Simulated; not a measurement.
# PtSe2: a trial structure relaxed, part 3 of 3

Where does PtSe2 go from the start given, Li2Pt type (P6/mmm, No. 191)?

DFT PBE, scalar-relativistic, plane waves, PAW. The steps go on from the part before.

### Step 4. The relaxation

input.yaml

```yaml
crystal:
  lattice:
    - [4.7745512203, 0.0, 0.0]
    - [-2.3872756101, 4.1348826484, 0.0]
    - [0.0, 0.0, 2.8380403581]
  atoms:
    - { symbol: Pt, position: [0.0, 0.0, 0.0] }
    - { symbol: Se, position: [0.3333333333, 0.6666666667, 0.5] }
    - { symbol: Se, position: [0.6666666667, 0.3333333333, 0.5] }
basis:
  ecutwfc: 420
kpoints:
  mp_grid: { grid: [12, 12, 16] }
hamiltonian:
  xc: pbe
scf:
  occupations: { method: gaussian, width: 0.1 }
output:
  forces: true
  stress: true
  eigenvalues: true
relax:
  adjacent_minimum: "off"
  f_tol: 0.01
  max_steps: 80
  cell: { stress_tol: 0.05 }
```

On the command line:

```sh
> dft run input.yaml --threads 1 --pin off --max-ram 2560MiB --backend cpu --events-out ev --progress --plain --runs-dir out
```

The log of the run:

```text
Warning: RAYON_NUM_THREADS=1 ignored (pool sized by the plan → 1); use --threads N
Engine: dft, x86_64-unknown-linux-gnu
Pseudopotentials: kind: paw
Pseudopotential: Pt, paw, valence charge 18, recommended cutoff 420 eV (normal), Pt.paw
Pseudopotential: Se, paw, valence charge 16, recommended cutoff 420 eV (normal), Se.paw
Functional definition: PBE
  parameter kappa = 0.804
  parameter beta = 0.06672455060314922
  exchange = pbe_x(kappa = kappa, mu = beta*pi^2/3)
  correlation = pbe_c(beta = beta)
Crystal: 3 atoms, lattice volume = 56.029 Å³
Basis set: ecut = 420 eV, 1119 PW (Γ), exchange–correlation on 64×64×40 points (8 copies of the dense FFT grid, shifted against one another)
Bands: 30, of which v1, the nominal top of the filled ones, is band 25 counted from 1 (24 counted from 0)
Symmetry: 24 space group operations
Space group: P6/mmm (ITA 191), of the structure as read, at distance tolerance 3.8e-5 Å
k-points: 171 of 2304
Non-local potential: Pt, projectors of the file, l = 0: 3, l = 1: 2, l = 2: 2, l = 3: 1
Non-local potential: Se, projectors of the file, l = 0: 2, l = 1: 2, l = 2: 3, l = 3: 1
PAW form: soft (Blöchl's): semilocal exchange-correlation on the pseudo side does not see the compensation charge
PAW one-centre angular grid: Pt, 590 points (default); XC on 64 Gauss nodes
PAW one-centre angular grid: Se, 590 points (default); XC on 64 Gauss nodes
Initial density: superposition of atomic densities (neutral atoms: chi_scale 0, normalization atom), corrected by the library's trained network
Initial wavefunctions: pseudopotential atomic-orbital guess
Functional: x = pbe(κ = 0.804, μ = 0.2195149727645171), c = pbe(β = 0.06672455060314922)
SCF iter   1: F=—  HF=-23459.328717 eV  |F-HF|=—  |Δ(HF+E_count)|=         —  Δρ=4.02e-3  dr2=3.30e-3  ethr=1.77e-3  ⟨swp⟩=5.3  Hψ=18734  notcnv=0
preconditioner: auto → Kerker (q_TF=auto, 2.677 Å⁻¹)  [metal: Δε(μ)=0.017 eV  Ē_g=8.535 eV  σ=0.100 eV  W_gap=0.10  n_scr=14 (ndim 8)  ℏωp=23.3 eV  f_vac=0.000  D(μ)=2.38/eV (n_scr^D=26)]
SCF iter   2: F=—  HF=-23459.330020 eV  |F-HF|=—  |Δ(HF+E_count)|=   1.30e-3  Δρ=2.15e-3  dr2=1.06e-3  ethr=6.61e-6  ⟨swp⟩=2.0  Hψ=7904  notcnv=0
SCF iter   3: F=—  HF=-23459.330232 eV  |F-HF|=—  |Δ(HF+E_count)|=   2.12e-4  Δρ=2.78e-4  dr2=4.20e-5  ethr=2.12e-6  ⟨swp⟩=2.0  Hψ=8976  notcnv=0
SCF iter   4: F=—  HF=-23459.330197 eV  |F-HF|=—  |Δ(HF+E_count)|=   3.49e-5  Δρ=5.56e-5  dr2=2.05e-6  ethr=8.41e-8  ⟨swp⟩=2.6  Hψ=8104  notcnv=0
SCF iter   5: F=—  HF=-23459.330196 eV  |F-HF|=—  |Δ(HF+E_count)|=   8.72e-7  Δρ=2.42e-5  dr2=3.96e-7  ethr=4.09e-9  ⟨swp⟩=2.0  Hψ=8512  notcnv=0
SCF iter   6: F=-23459.330196 eV  HF=-23459.330196 eV  |F-HF|=2.40e-9  |Δ(HF+E_count)|=   1.00e-7  Δρ=7.91e-6  dr2=2.80e-8  ethr=2.00e-10  ⟨swp⟩=5.9  Hψ=22065  notcnv=0
SCF 1 converged in 6 iterations: F = -23459.330196 eV  dr2 = 2.80e-8
relax step   1: F+E_penalty+E_count = -23459.33019579 eV  Δ(F+E_penalty+E_count) = +0.000e0 eV  max|allowed force component| = 1.773e-17 eV/Å  Δτ_max = 0.0000 Å  P = -0.333 GPa  Ω = 56.029 Å³  (6 SCF iters, dr2 threshold 1.00e-7 eV, accepted)
Crystal: 3 atoms, lattice volume = 55.645 Å³
Initial density: handed on by an earlier stage of this run
Initial wavefunctions: those handed on with the density
iter 1 solved again at ethr=3.48e-6 eV; its pass at ethr=3.10e-3 eV (dr2=1.74e-3 eV) is discarded
SCF iter   1: F=—  HF=-23459.332368 eV  |F-HF|=—  |Δ(HF+E_count)|=         —  Δρ=1.49e-3  dr2=2.24e-3  ethr=3.48e-6  ⟨swp⟩=2.0  Hψ=25284  notcnv=0
preconditioner: auto → Kerker (q_TF=auto, 2.680 Å⁻¹)  [metal: Δε(μ)=0.006 eV  Ē_g=8.569 eV  σ=0.100 eV  W_gap=0.03  n_scr=14 (ndim 8)  ℏωp=23.3 eV  f_vac=0.000  D(μ)=2.60/eV (n_scr^D=26)]
SCF iter   2: F=—  HF=-23459.332149 eV  |F-HF|=—  |Δ(HF+E_count)|=   2.19e-4  Δρ=8.54e-4  dr2=8.75e-4  ethr=3.48e-6  ⟨swp⟩=1.0  Hψ=5130  notcnv=0
SCF iter   3: F=—  HF=-23459.331993 eV  |F-HF|=—  |Δ(HF+E_count)|=   1.56e-4  Δρ=1.61e-4  dr2=2.70e-5  ethr=1.75e-6  ⟨swp⟩=1.2  Hψ=5168  notcnv=0
SCF iter   4: F=—  HF=-23459.331963 eV  |F-HF|=—  |Δ(HF+E_count)|=   3.09e-5  Δρ=5.72e-5  dr2=1.88e-6  ethr=5.40e-8  ⟨swp⟩=2.0  Hψ=8637  notcnv=0
SCF iter   5: F=—  HF=-23459.331960 eV  |F-HF|=—  |Δ(HF+E_count)|=   2.31e-6  Δρ=2.71e-5  dr2=3.17e-7  ethr=3.76e-9  ⟨swp⟩=2.0  Hψ=8713  notcnv=0
SCF iter   6: F=-23459.331960 eV  HF=-23459.331960 eV  |F-HF|=7.71e-10  |Δ(HF+E_count)|=   1.16e-7  Δρ=5.39e-6  dr2=1.78e-8  ethr=6.00e-10  ⟨swp⟩=4.8  Hψ=20060  notcnv=0
SCF 2 converged in 6 iterations: F = -23459.331960 eV  dr2 = 1.78e-8
relax step   2: F+E_penalty+E_count = -23459.33196042 eV  Δ(F+E_penalty+E_count) = -1.765e-3 eV  max|allowed force component| = 3.315e-17 eV/Å  Δτ_max = 0.0000 Å  P = +0.556 GPa  Ω = 55.645 Å³  energy of the carried Pulay correction = +6.445e-5 eV  (6 SCF iters, dr2 threshold 3.00e-7 eV, accepted)
Crystal: 3 atoms, lattice volume = 55.979 Å³
Basis set: ecut = 420 eV, 1125 PW (Γ), exchange–correlation on 64×64×40 points (8 copies of the dense FFT grid, shifted against one another)
iter 1 solved again at ethr=3.71e-7 eV; its pass at ethr=3.10e-3 eV (dr2=1.85e-4 eV) is discarded
SCF iter   1: F=—  HF=-23459.332549 eV  |F-HF|=—  |Δ(HF+E_count)|=         —  Δρ=3.37e-4  dr2=1.35e-4  ethr=3.71e-7  ⟨swp⟩=2.0  Hψ=23704  notcnv=0
preconditioner: auto → Kerker (q_TF=auto, 2.677 Å⁻¹)  [metal: Δε(μ)=0.008 eV  Ē_g=8.530 eV  σ=0.100 eV  W_gap=0.04  n_scr=14 (ndim 8)  ℏωp=23.3 eV  f_vac=0.000  D(μ)=2.60/eV (n_scr^D=26)]
SCF iter   2: F=—  HF=-23459.332507 eV  |F-HF|=—  |Δ(HF+E_count)|=   4.21e-5  Δρ=2.05e-4  dr2=5.89e-5  ethr=2.70e-7  ⟨swp⟩=1.0  Hψ=5130  notcnv=0
SCF iter   3: F=—  HF=-23459.332498 eV  |F-HF|=—  |Δ(HF+E_count)|=   9.31e-6  Δρ=4.10e-5  dr2=1.25e-6  ethr=1.18e-7  ⟨swp⟩=1.1  Hψ=5163  notcnv=0
iter 4 did not close the SCF: its close was put off for the readings that it lacked (scf_convergence_deferred on its scf_iter line)
SCF iter   4: F=-23459.332497 eV  HF=-23459.332497 eV  |F-HF|=3.18e-7  |Δ(HF+E_count)|=   2.48e-7  Δρ=1.35e-5  dr2=2.08e-7  ethr=2.49e-9  ⟨swp⟩=2.0  Hψ=8589  notcnv=0
iter 5 did not close the SCF: its close was put off for the readings that it lacked (scf_convergence_deferred on its scf_iter line)
SCF iter   5: F=-23459.332497 eV  HF=-23459.332497 eV  |F-HF|=3.82e-9  |Δ(HF+E_count)|=   1.22e-7  Δρ=5.70e-6  dr2=1.46e-8  ethr=4.16e-10  ⟨swp⟩=2.0  Hψ=8653  notcnv=0
SCF iter   6: F=-23459.332497 eV  HF=-23459.332497 eV  |F-HF|=6.08e-10  |Δ(HF+E_count)|=   5.31e-9  Δρ=1.44e-6  dr2=1.66e-9  ethr=2.92e-11  ⟨swp⟩=1.7  Hψ=15723  notcnv=0
SCF 3 converged in 6 iterations: F = -23459.332497 eV  dr2 = 1.66e-9
relax step   3: F+E_penalty+E_count = -23459.33249730 eV  Δ(F+E_penalty+E_count) = -5.369e-4 eV  max|allowed force component| = 1.156e-17 eV/Å  Δτ_max = 0.0000 Å  P = -0.105 GPa  Ω = 55.979 Å³  energy of the carried Pulay correction = +1.330e-5 eV  (6 SCF iters, dr2 threshold 3.00e-7 eV, accepted)
Crystal: 3 atoms, lattice volume = 55.921 Å³
iter 1 solved again at ethr=1.15e-9 eV; its pass at ethr=3.10e-3 eV (dr2=5.74e-7 eV) is discarded
SCF iter   1: F=—  HF=-23459.332559 eV  |F-HF|=—  |Δ(HF+E_count)|=         —  Δρ=3.23e-5  dr2=4.10e-7  ethr=1.15e-9  ⟨swp⟩=3.0  Hψ=27907  notcnv=0
preconditioner: auto → Kerker (q_TF=auto, 2.678 Å⁻¹)  [metal: Δε(μ)=0.005 eV  Ē_g=8.538 eV  σ=0.100 eV  W_gap=0.03  n_scr=14 (ndim 8)  ℏωp=23.3 eV  f_vac=0.000  D(μ)=2.59/eV (n_scr^D=26)]
SCF iter   2: F=—  HF=-23459.332527 eV  |F-HF|=—  |Δ(HF+E_count)|=   3.12e-5  Δρ=1.84e-5  dr2=1.26e-7  ethr=8.19e-10  ⟨swp⟩=1.0  Hψ=5130  notcnv=0
iter 3 did not close the SCF: its close was put off for the readings that it lacked (scf_convergence_deferred on its scf_iter line)
SCF iter   3: F=-23459.332527 eV  HF=-23459.332527 eV  |F-HF|=3.78e-9  |Δ(HF+E_count)|=   7.17e-9  Δρ=3.63e-6  dr2=6.07e-9  ethr=2.52e-10  ⟨swp⟩=2.1  Hψ=7097  notcnv=0
iter 4 did not close the SCF: its close was put off for the readings that it lacked (scf_convergence_deferred on its scf_iter line)
SCF iter   4: F=-23459.332527 eV  HF=-23459.332527 eV  |F-HF|=5.31e-10  |Δ(HF+E_count)|=   1.10e-9  Δρ=1.63e-6  dr2=1.83e-9  ethr=1.21e-11  ⟨swp⟩=2.0  Hψ=8517  notcnv=0
iter 5 did not close the SCF: its close was put off for the readings that it lacked (scf_convergence_deferred on its scf_iter line)
SCF iter   5: F=-23459.332527 eV  HF=-23459.332527 eV  |F-HF|=5.09e-11  |Δ(HF+E_count)|=  2.66e-10  Δρ=4.44e-7  dr2=1.46e-10  ethr=3.65e-12  ⟨swp⟩=2.5  Hψ=7813  notcnv=0
SCF iter   6: F=-23459.332527 eV  HF=-23459.332527 eV  |F-HF|=3.64e-12  |Δ(HF+E_count)|=  2.55e-11  Δρ=7.03e-8  dr2=5.45e-12  ethr=1.00e-12  ⟨swp⟩=1.6  Hψ=11216  notcnv=0
SCF 4 converged in 6 iterations: F = -23459.332527 eV  dr2 = 5.45e-12
relax step   4: F+E_penalty+E_count = -23459.33252746 eV  Δ(F+E_penalty+E_count) = -3.016e-5 eV  max|allowed force component| = 5.166e-17 eV/Å  Δτ_max = 0.0000 Å  P = -0.003 GPa  Ω = 55.921 Å³  energy of the carried Pulay correction = +2.174e-5 eV  (6 SCF iters, dr2 threshold 3.54e-8 eV, accepted)
Basis set: ecut = 420 eV, 1125 PW (Γ), exchange–correlation on 72×72×40 points (8 copies of the dense FFT grid, shifted against one another)
Initial wavefunctions: pseudopotential atomic-orbital guess (no wavefunctions were taken with the density)
iter 1 solved again at ethr=9.68e-9 eV; its pass at ethr=3.10e-3 eV (dr2=4.84e-6 eV) is discarded
SCF iter   1: F=—  HF=-23459.332041 eV  |F-HF|=—  |Δ(HF+E_count)|=         —  Δρ=4.26e-4  dr2=2.10e-6  ethr=9.68e-9  ⟨swp⟩=3.0  Hψ=33376  notcnv=0
SCF iter   2: F=—  HF=-23459.332377 eV  |F-HF|=—  |Δ(HF+E_count)|=   3.36e-4  Δρ=2.16e-4  dr2=5.41e-7  ethr=4.21e-9  ⟨swp⟩=1.0  Hψ=5130  notcnv=0
SCF iter   3: F=—  HF=-23459.332500 eV  |F-HF|=—  |Δ(HF+E_count)|=   1.23e-4  Δρ=1.10e-6  dr2=1.67e-10  ethr=1.08e-9  ⟨swp⟩=1.7  Hψ=5343  notcnv=0
iter 4 did not close the SCF: its close was put off for the readings that it lacked (scf_convergence_deferred on its scf_iter line)
SCF iter   4: F=-23459.332500 eV  HF=-23459.332500 eV  |F-HF|=0.00e0  |Δ(HF+E_count)|=   1.32e-9  Δρ=3.22e-7  dr2=2.67e-11  ethr=1.00e-12  ⟨swp⟩=2.0  Hψ=8884  notcnv=0
iter 5 did not close the SCF: its close was put off for the readings that it lacked (scf_convergence_deferred on its scf_iter line)
SCF iter   5: F=-23459.332500 eV  HF=-23459.332500 eV  |F-HF|=7.28e-12  |Δ(HF+E_count)|=  1.46e-11  Δρ=1.35e-7  dr2=8.48e-12  ethr=1.00e-12  ⟨swp⟩=1.0  Hψ=5130  notcnv=0
iter 6 did not close the SCF: its close was put off for the readings that it lacked (scf_convergence_deferred on its scf_iter line)
SCF iter   6: F=-23459.332500 eV  HF=-23459.332500 eV  |F-HF|=0.00e0  |Δ(HF+E_count)|=    0.00e0  Δρ=3.93e-8  dr2=1.70e-12  ethr=1.00e-12  ⟨swp⟩=1.0  Hψ=5130  notcnv=0
iter 7 did not close the SCF: its close was put off for the readings that it lacked (scf_convergence_deferred on its scf_iter line)
SCF iter   7: F=-23459.332500 eV  HF=-23459.332500 eV  |F-HF|=3.64e-12  |Δ(HF+E_count)|=  3.64e-12  Δρ=1.06e-8  dr2=9.99e-14  ethr=1.00e-12  ⟨swp⟩=1.0  Hψ=5130  notcnv=0
SCF iter   8: F=-23459.332500 eV  HF=-23459.332500 eV  |F-HF|=1.09e-11  |Δ(HF+E_count)|=    0.00e0  Δρ=2.90e-9  dr2=5.58e-15  ethr=1.00e-12  ⟨swp⟩=2.8  Hψ=15926  notcnv=0
SCF 5 converged in 8 iterations: F = -23459.332500 eV  dr2 = 5.58e-15
relax step   5: F+E_penalty+E_count = -23459.33250015 eV  Δ(F+E_penalty+E_count) = +2.731e-5 eV  max|allowed force component| = 4.472e-17 eV/Å  Δτ_max = 0.0000 Å  P = -0.002 GPa  Ω = 55.921 Å³  stress off target by 5.57e-3 GPa  SCF on the basis re-selected at this cell (its energy is not comparable with the rows above)  (8 SCF iters)
basis re-selected at this cell: Δ(F+E_penalty+E_count) = +2.731e-5 eV, ΔP = +0.001 GPa vs the last step (what re-selecting the basis moved, of the pressure what is left beyond the Pulay correction that the steps carried, after the strain that the cell walked since its last selection, with what the two solves' SCF thresholds leave and, on support functions, any second-order correction that the steps lacked; it is no measure of the basis error at this ecutwfc). The dense FFT grid was sized anew with the basis: this SCF ran on 36×36×20 points, the steps before it on 32×32×20, so part of this shift can come from that change (see relax.cell in the input reference). This SCF's stress stands 5.57e-3 GPa from its target on what of the cell is left free (relax.cell.stress_tol is 5.00e-2 GPa) and its largest allowed force component is 4.47e-17 eV/Å (relax.f_tol is 1.00e-2 eV/Å): within both
SCF converged after 8 iterations
Free energy (F): -23459.332500 eV
Harris-Foulkes:  -23459.332500 eV  (|F-HF|=1.09e-11)
Internal energy: -23459.319565 eV  (E = F + TS)
E sigma→0 (E₀):  -23459.326032 eV
Entropy (-TS):   -0.012935 eV (-4.312 meV/atom)
Fermi energy:    14.565889 eV
--- Per-component energies (eV) ---
  E_band       = -862.853960
  E_kinetic    = 871.703207
  E_local      = -5724.441170  (includes V_loc(G=0)·N_el)
  E_nonlocal   = -984.428420
  E_hartree    = 2664.074921
  E_xc         = -468.161372
  E_vxc        = -496.473730  (∫ρ·V_xc dr)
  E_paw        = -13280.171732  (= ΣΔE_a)
  E_vpaw       = 142.637255  (= ΣTr[D̂ρ^β])
  E_aug_tail   = -0.000946  (compensation charges beyond the density's cutoff)
  E_ewald      = -6537.894052
  E_smearing   = -0.012935  (= −TS)
  E_closure    = -0.000000  (closes the sum)
  Σ components = -23459.332500   (vs F -23459.332500, Δ=0.00e0)
--- Forces (eV/Å), atoms counted from 1 ---
  atom   1  Pt    -0.00000000    -0.00000000    -0.00000000
  atom   2  Se    -0.00000000    -0.00000000     0.00000000
  atom   3  Se     0.00000000     0.00000000    -0.00000000
  max |Σ_I F_I| component: 4.63e-18 eV/Å
--- Stress (GPa, compression-positive) ---
       -0.005566       0.000000      -0.000000
        0.000000      -0.005566       0.000000
        0.000000       0.000000       0.004311
  P = ⅓ Tr σ = -0.0023 GPa (-0.023 kbar)
--- Band table (eV; the first three rows and the last of 171) ---
  k-point 0: bands = ["-82.7796", "-37.0322", "-37.0322", "-36.9747", "-34.3629", "-34.3629", "-34.3514", "-34.3514", "-34.3415", "-34.3301", "-34.3301", "-34.3291", "-34.3247", "-34.3247", "-1.7832", "1.9993", "8.1499", "8.1499", "10.1107", "12.0667", "12.0667", "13.7598", "13.7598", "14.0608", "14.0608", "14.1047", "15.7878", "18.2597", "22.7805", "23.6009"]
  k-point 1: bands = ["-82.7792", "-37.0315", "-37.0315", "-36.9829", "-34.3629", "-34.3629", "-34.3514", "-34.3514", "-34.3405", "-34.3304", "-34.3304", "-34.3282", "-34.3250", "-34.3250", "-1.7239", "2.0560", "8.2081", "8.2081", "10.2436", "11.9839", "11.9839", "13.8491", "13.8491", "13.8827", "14.0407", "14.0407", "15.5064", "17.7949", "23.4388", "23.6358"]
  k-point 2: bands = ["-82.7782", "-37.0293", "-37.0293", "-37.0062", "-34.3628", "-34.3628", "-34.3514", "-34.3514", "-34.3378", "-34.3312", "-34.3312", "-34.3257", "-34.3257", "-34.3254", "-1.5484", "2.2239", "8.3809", "8.3809", "10.6210", "11.7696", "11.7696", "13.0513", "13.9754", "13.9754", "14.0942", "14.0942", "15.2192", "16.6716", "23.6879", "23.6879"]
  k-point 170: bands = ["-82.7705", "-37.1876", "-37.0127", "-37.0127", "-34.3685", "-34.3577", "-34.3577", "-34.3447", "-34.3378", "-34.3341", "-34.3341", "-34.3306", "-34.3088", "-34.3088", "1.8606", "1.8606", "8.4776", "8.4776", "9.3814", "11.0433", "11.0433", "12.5236", "13.1532", "13.1532", "14.8337", "14.8337", "17.4299", "17.4333", "18.5519", "20.8127"]
--- Relaxed structure (4 steps of the walk, 4 accepted, 1 SCFs on fresh bases) ---
  F+E_penalty+E_count = -23459.33250015 eV   max|allowed force component| = 4.472e-17 eV/Å   (the final SCF, on the basis selected at the relaxed cell)
  cell:  # Å, volume = 55.9212 Å³
    - [4.789880084011708, -2.8960049449367734e-11, 0.0]
    - [-2.3949400419807736, 4.148157833849761, 0.0]
    - [0.0, 0.0, 2.814470870811156]
  atoms:
    - { symbol: Pt, position: [9.630890394192001e-36, -2.58764557826369e-36, 0.0] }
    - { symbol: Se, position: [0.3333333333333333, 0.6666666666666666, 0.5000000000000001] }
    - { symbol: Se, position: [0.6666666666666666, 0.3333333333333333, 0.5000000000000001] }
```

Run time: 1.7 min. Hardware: 1 thread of Intel Xeon Platinum 8259CL at 2.50GHz (Skylake/Cascade Lake), shared host; peak memory 0.57 GiB.

Step by step:

```csv
step,energy from step 1 (eV/cell),largest force component (eV/Å),pressure (GPa),volume (Å³)
1,0.0000,0.0000,-0.33,56.03
2,-0.0018,0.0000,0.56,55.65
3,-0.0023,0.0000,-0.10,55.98
4,-0.0023,0.0000,0.00,55.92
5,-0.0023,0.0000,0.00,55.92
```

Step 1 is the start. Step 5 repeats the geometry before it on a plane-wave basis chosen anew for that cell, so its energy need not be comparable with the rows above.

|  | before | after | change |
| --- | --- | --- | --- |
| a (Å) | 4.775 | 4.790 | +0.3 % |
| b (Å) | 4.775 | 4.790 | +0.3 % |
| c (Å) | 2.838 | 2.814 | -0.8 % |
| volume (Å³/atom) | 18.68 | 18.64 | -0.2 % |
| shortest distance (Å) | 2.757 | 2.765 | +0.3 % |
| space group (0.01 Å) | P6/mmm | P6/mmm | same |

Forces and stress were held to the start's 24 operations: a distortion of lower symmetry was not tested.

### Step 5. Variant: same input

input.yaml, as its differences from that of step 4:

```diff
@@ -19,4 +19,4 @@
   forces: true
+  eigenvalues: true
   stress: true
-  eigenvalues: true
 relax:
```

On the command line:

```sh
> dft run input.yaml --threads 1 --pin off --max-ram 2560MiB --backend cpu --events-out ev --progress --plain --runs-dir out
```

The log of the run, cut to the lines that bear on the results:

```text
Warning: RAYON_NUM_THREADS=1 ignored (pool sized by the plan → 1); use --threads N
[...]
[... 4 set-up lines as earlier in the session ...]
[...]
Crystal: 3 atoms, lattice volume = 56.029 Å³
[...]
  cell:  # Å, volume = 55.9212 Å³
    - [4.789880084011708, -2.8960049449367734e-11, 0.0]
    - [-2.3949400419807736, 4.148157833849761, 0.0]
    - [0.0, 0.0, 2.814470870811156]
  atoms:
    - { symbol: Pt, position: [9.630890394192001e-36, -2.58764557826369e-36, 0.0] }
    - { symbol: Se, position: [0.3333333333333333, 0.6666666666666666, 0.5000000000000001] }
    - { symbol: Se, position: [0.6666666666666666, 0.3333333333333333, 0.5000000000000001] }
```

Wall time 1.7 min (1 thread of Intel Xeon Platinum 8259CL at 2.50GHz (Skylake/Cascade Lake), shared host); peak memory 0.56 GiB.

| run | ending | energy change | pressure (GPa) | gap (eV) | force (eV/Å) | cycles | time |
| --- | --- | --- | --- | --- | --- | --- | --- |
| step 4 | converged | 0 | 0.0 | 0.00 | 0.00 | - | 1.7 min |
| variant | converged | 0.0 meV/atom | 0.0 | 0.00 | 0.00 | - | 1.7 min |

Energy and cycle count are those of the reference, so the change (incidental keys) left the result and the number of cycles as they were.

### Step 6. Results

What follows sums up all 3 parts. Changes of volume or cell count from the first structure of part 1.

Formation energies count from the elements, computed with the same settings in runs not shown here.

| quantity | value |
| --- | --- |
| cell | a = 4.790 Å, b = 4.790 Å, c = 2.814 Å, α = 90.00°, β = 90.00°, γ = 120.00° |
| space group | P6/mmm (No. 191) |
| volume | 18.64 Å³/atom |
| gap on the mesh | none (metal) |
| formation energy from the elements | +0.617 eV/atom |

In words: The space group stayed P6/mmm, and from the first guess the volume went from 23.37 to 18.64 Å³/atom. The formation energy of +0.62 eV/atom is positive, so the elements lie lower than this structure; another structure of the compound can lie lower. The runs treat Pt without spin-orbit coupling.
